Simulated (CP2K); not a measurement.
# CH4Cl2SSn (SMILES [CH3][Sn]([SH])([Cl])[Cl]), run twice

Aim: energy and gradient of CH4Cl2SSn at AM1.

The calculation is run with CP2K 2026.2.

1 further run of the same task is left out (set aside as unsound or not needed).

### Step 1. The molecule

CH4Cl2SSn has 9 atoms, charge 0, and is taken as a singlet. As SMILES, `[CH3][Sn]([SH])([Cl])[Cl]`. Geometry: a rough force-field guess. This is one conformer, not always the lowest.

Bond lengths: C1–Sn2 2.112 Å, Sn2–S3 2.385 Å, Sn2–Cl4 2.353 Å, Sn2–Cl5 2.350 Å, C1–H6 1.061 Å, C1–H7 1.153 Å, C1–H8 1.109 Å, S3–H9 1.456 Å. Some angles: C1–Sn2–S3 107.5°, C1–Sn2–Cl4 111.7°, C1–Sn2–Cl5 110.9°, S3–Sn2–Cl4 108.3°, S3–Sn2–Cl5 109.9°, Cl4–Sn2–Cl5 108.5°, Sn2–C1–H6 112.8°, Sn2–C1–H7 107.4°, Sn2–C1–H8 109.0°, Sn2–S3–H9 93.6°.

### Step 2. The input as first written

run.inp

```
&FORCE_EVAL
   METHOD QS
   &DFT
      &QS
         METHOD AM1
         EPS_DEFAULT 1.0E-10
         &SE
            &COULOMB
               CUTOFF [angstrom] 50
               RC_RANGE [angstrom] 0
            &END COULOMB
            &EXCHANGE
               CUTOFF [angstrom] 50
               RC_RANGE [angstrom] 0
            &END EXCHANGE
         &END SE
      &END QS
      &POISSON
         PERIODIC NONE
         POISSON_SOLVER ANALYTIC
      &END POISSON
      &SCF
         SCF_GUESS ATOMIC
         EPS_SCF 1.0E-06
         MAX_SCF 85
         &DIAGONALIZATION
            ALGORITHM STANDARD
         &END DIAGONALIZATION
         &MIXING
            METHOD DIRECT_P_MIXING
            ALPHA 0.4
         &END MIXING
      &END SCF
      &PRINT
         &MOMENTS
            PERIODIC F
            REFERENCE COM
            MAX_MOMENT 1
         &END MOMENTS
         &MO ON
            ENERGIES T
            OCCUPATION_NUMBERS T
            NDIGITS 6
            &EACH
               QS_SCF 0
            &END EACH
            ADD_LAST NUMERIC
         &END MO
         &HIRSHFELD OFF
         &END HIRSHFELD
      &END PRINT
   &END DFT
   &SUBSYS
      &CELL
         ABC 18.3 17.2 18.8
         PERIODIC NONE
      &END CELL
      &COORD
         C     -2.441337    -0.493219     0.579957
         Sn     1.020830     0.454101    -1.165016
         S      4.269269    -1.868750     0.925966
         Cl     1.052766    -0.662349    -5.469056
         Cl     1.823775     4.809164    -0.830346
         H     -2.908289    -2.433589     0.381347
         H     -4.002629     0.669908    -0.398543
         H     -2.401464     0.156280     2.571728
         H      3.754130    -0.719041     3.371649
      &END COORD
      &TOPOLOGY
         &CENTER_COORDINATES
         &END CENTER_COORDINATES
      &END TOPOLOGY
   &END SUBSYS
   &PRINT
      &FORCES ON
      &END FORCES
   &END PRINT
&END FORCE_EVAL

&GLOBAL
   PROJECT run
   RUN_TYPE ENERGY_FORCE
   PRINT_LEVEL MEDIUM
&END GLOBAL
```

Run with:

```bash
$ OMP_NUM_THREADS=1 cp2k.psmp -i run.inp -o run.out
```

The program printed:

```text
CP2K| version string:                                       CP2K version 2026.2
[...]
 GLOBAL| Method name                                                        CP2K
[...]
 GLOBAL| Run type                                                   ENERGY_FORCE
[...]
                             - Atoms:                                          9
[...]
                             - Spherical basis functions:                     24
[...]
 Number of electrons:                                                         32
[...]
     1 P_Mix/Diag. 0.40E+00    0.0     0.99971223       -40.7230534272 -4.07E+01
[...]
    75 DIIS/Diag.  0.31E-06    0.0     0.00000077       -43.1718857029 -6.66E-12
  *** SCF run converged in    75 steps ***
  Core-core repulsion energy [eV]:                           1035.96732500547114
  Core Hamiltonian energy [eV]:                             -1966.68950882854233
  Two-electron integral energy [eV]:                         -488.08913969877898
  Electronic energy [eV]:                                   -2210.73407867793185
  Total energy [eV]:                                        -1174.76675367246094
  Atomic reference energy [eV]:                              1208.19174264261255
  Heat of formation [kcal/mol]:                               770.79861799710909
[...]
 SE_DIPOLE| Moment [Debye]         14.45724089       7.05072310     -14.48820410
 SE_DIPOLE| Derivative [a.u.]       0.00000000       0.00000000       0.00000000
 ENERGY| Total FORCE_EVAL ( QS ) energy [hartree]            -43.171885702882449
 FORCES| Atomic forces [hartree/bohr]
 FORCES|   Atom     x               y               z               |f|
 FORCES|      1 -6.52016242E-02 -2.11626439E-02  3.08628649E-02   7.51772952E-02
 FORCES|      2  1.41417332E-02  4.59327561E-03 -9.93810139E-03   1.78844250E-02
 FORCES|      3 -2.55850891E-02  3.41385659E-02  4.57506071E-02   6.25552277E-02
 FORCES|      4 -1.33675125E-03  4.38740026E-03  1.96096451E-02   2.01388770E-02
 FORCES|      5 -4.58844834E-03 -1.94861410E-02 -2.24136355E-04   2.00203344E-02
 FORCES|      6  2.16448455E-02  7.71801224E-02  7.85282942E-03   8.05415270E-02
 FORCES|      7  4.63486374E-02 -3.19382081E-02  2.50020054E-02   6.15901421E-02
 FORCES|      8  2.13439819E-03 -2.26681323E-02 -6.65466277E-02   7.03338719E-02
 FORCES|      9  1.24422986E-02 -2.50442389E-02 -5.23690864E-02   5.93678862E-02
 FORCES| Sum    -2.22044605E-16  1.87350135E-16 -1.38777878E-17
 FORCES| Total atomic force                                       2.90854728E-16
[...]
```

It took 0.28 s on 1 thread of Arm Neoverse V2, shared host.

### Step 3. Diagnosis

It ran to the end. The result can't be trusted all the same.

What is wrong: numbers in bohr are read as ångström, which stretches the molecule by 1.89. As the program read them, the closest atoms are 2.01 Å apart, against 1.06 Å in the sound input.

### Step 4. The mended input

molecule.xyz

```xyz
9

C     -1.291900    -0.261000     0.306900
Sn     0.540200     0.240300    -0.616500
S      2.259200    -0.988900     0.490000
Cl     0.557100    -0.350500    -2.894100
Cl     0.965100     2.544900    -0.439400
H     -1.539000    -1.287800     0.201800
H     -2.118100     0.354500    -0.210900
H     -1.270800     0.082700     1.360900
H      1.986600    -0.380500     1.784200
```

mol.inp

```
&FORCE_EVAL
   METHOD QS
   &DFT
      &QS
         METHOD AM1
         EPS_DEFAULT 1.0E-10
         &SE
            &COULOMB
               CUTOFF [angstrom] 50
               RC_RANGE [angstrom] 0
            &END
            &EXCHANGE
               CUTOFF [angstrom] 50
               RC_RANGE [angstrom] 0
            &END
         &END
      &END
      &POISSON
         PERIODIC NONE
         POISSON_SOLVER ANALYTIC
      &END
      &SCF
         SCF_GUESS ATOMIC
         EPS_SCF 1.0E-06
         MAX_SCF 150
         &DIAGONALIZATION
            ALGORITHM STANDARD
         &END
         &MIXING
            METHOD DIRECT_P_MIXING
            ALPHA 0.4
         &END
      &END
      &PRINT
         &MOMENTS
            PERIODIC F
            REFERENCE COM
            MAX_MOMENT 1
         &END
         &MO ON
            ENERGIES T
            OCCUPATION_NUMBERS T
            NDIGITS 6
            &EACH
               QS_SCF 0
            &END
            ADD_LAST NUMERIC
         &END
         &HIRSHFELD OFF
         &END
      &END
   &END
   &SUBSYS
      &CELL
         ABC 14.4 13.8 14.7
         PERIODIC NONE
      &END
      &TOPOLOGY
         COORD_FILE_NAME molecule.xyz
         COORD_FILE_FORMAT XYZ
         &CENTER_COORDINATES
         &END
      &END
   &END
   &PRINT
      &FORCES ON
      &END
   &END
&END
&GLOBAL
   PROJECT_NAME mol
   RUN_TYPE ENERGY_FORCE
   PRINT_LEVEL MEDIUM
&END
```

Run with:

```bash
$ OMP_NUM_THREADS=1 cp2k.psmp -i mol.inp > mol.out 2>&1
```

The program printed:

```text
CP2K| version string:                                       CP2K version 2026.2
[...]
 GLOBAL| Method name                                                        CP2K
[...]
 GLOBAL| Run type                                                   ENERGY_FORCE
[...]
                             - Atoms:                                          9
[...]
                             - Spherical basis functions:                     24
[...]
 Number of electrons:                                                         32
[...]
     1 P_Mix/Diag. 0.40E+00    0.0     0.79322241       -39.9741568317 -4.00E+01
[...]
    19 DIIS/Diag.  0.18E-06    0.0     0.00000046       -44.4989700491 -1.70E-12
  *** SCF run converged in    19 steps ***
  Core-core repulsion energy [eV]:                           1856.60328924015334
  Core Hamiltonian energy [eV]:                             -1977.06623517394610
  Two-electron integral energy [eV]:                        -2180.83121858819641
  Electronic energy [eV]:                                   -3067.48184446804453
  Total energy [eV]:                                        -1210.87855522789096
  Atomic reference energy [eV]:                              1208.19174264261255
  Heat of formation [kcal/mol]:                               -61.95937504719170
[...]
 SE_DIPOLE| Moment [Debye]          2.94398524       0.24164029      -2.89167655
 SE_DIPOLE| Derivative [a.u.]       0.00000000       0.00000000       0.00000000
 ENERGY| Total FORCE_EVAL ( QS ) energy [hartree]            -44.498970049116132
 FORCES| Atomic forces [hartree/bohr]
 FORCES|   Atom     x               y               z               |f|
 FORCES|      1 -1.43636925E-02  5.29486406E-02 -1.24112825E-02   5.62486812E-02
 FORCES|      2 -4.44956026E-03  4.77096091E-03 -1.37114424E-02   1.51843441E-02
 FORCES|      3 -1.91777573E-03  1.29503041E-02  2.86837392E-02   3.15300672E-02
 FORCES|      4 -4.97657223E-04  6.20104716E-03  1.81302936E-02   1.91678949E-02
 FORCES|      5 -3.95027199E-03 -1.61851467E-02 -2.09979667E-03   1.67920448E-02
 FORCES|      6 -1.88417307E-03 -3.21931708E-02 -1.59230810E-03   3.22875487E-02
 FORCES|      7  1.60977603E-02 -1.07789615E-02  7.32883724E-03   2.07131782E-02
 FORCES|      8  3.33001074E-03 -3.60723605E-03  1.58098798E-03   5.15758145E-03
 FORCES|      9  7.63535974E-03 -1.41064378E-02 -2.59090284E-02   3.04724147E-02
 FORCES| Sum    -4.68375339E-16  3.07046055E-16  3.12250226E-16
 FORCES| Total atomic force                                       6.41212088E-16
[...]
```

Wall time 0.22 s (1 thread of Arm Neoverse V2, shared host).

### Step 5. Outcome

At AM1:

| quantity | value |
| --- | --- |
| total energy | -44.49897 Eh |
| dipole moment | 4.13 D |
| HOMO energy | -10.11 eV |
| heat of formation at this unrelaxed shape | -62.0 kcal/mol |
| largest force on an atom | 2.892 eV/Å |

The first attempt's energy was +36.112 eV off this one. The largest force is 2.89 eV/Å: the shape isn't a stationary point for this species at this level.
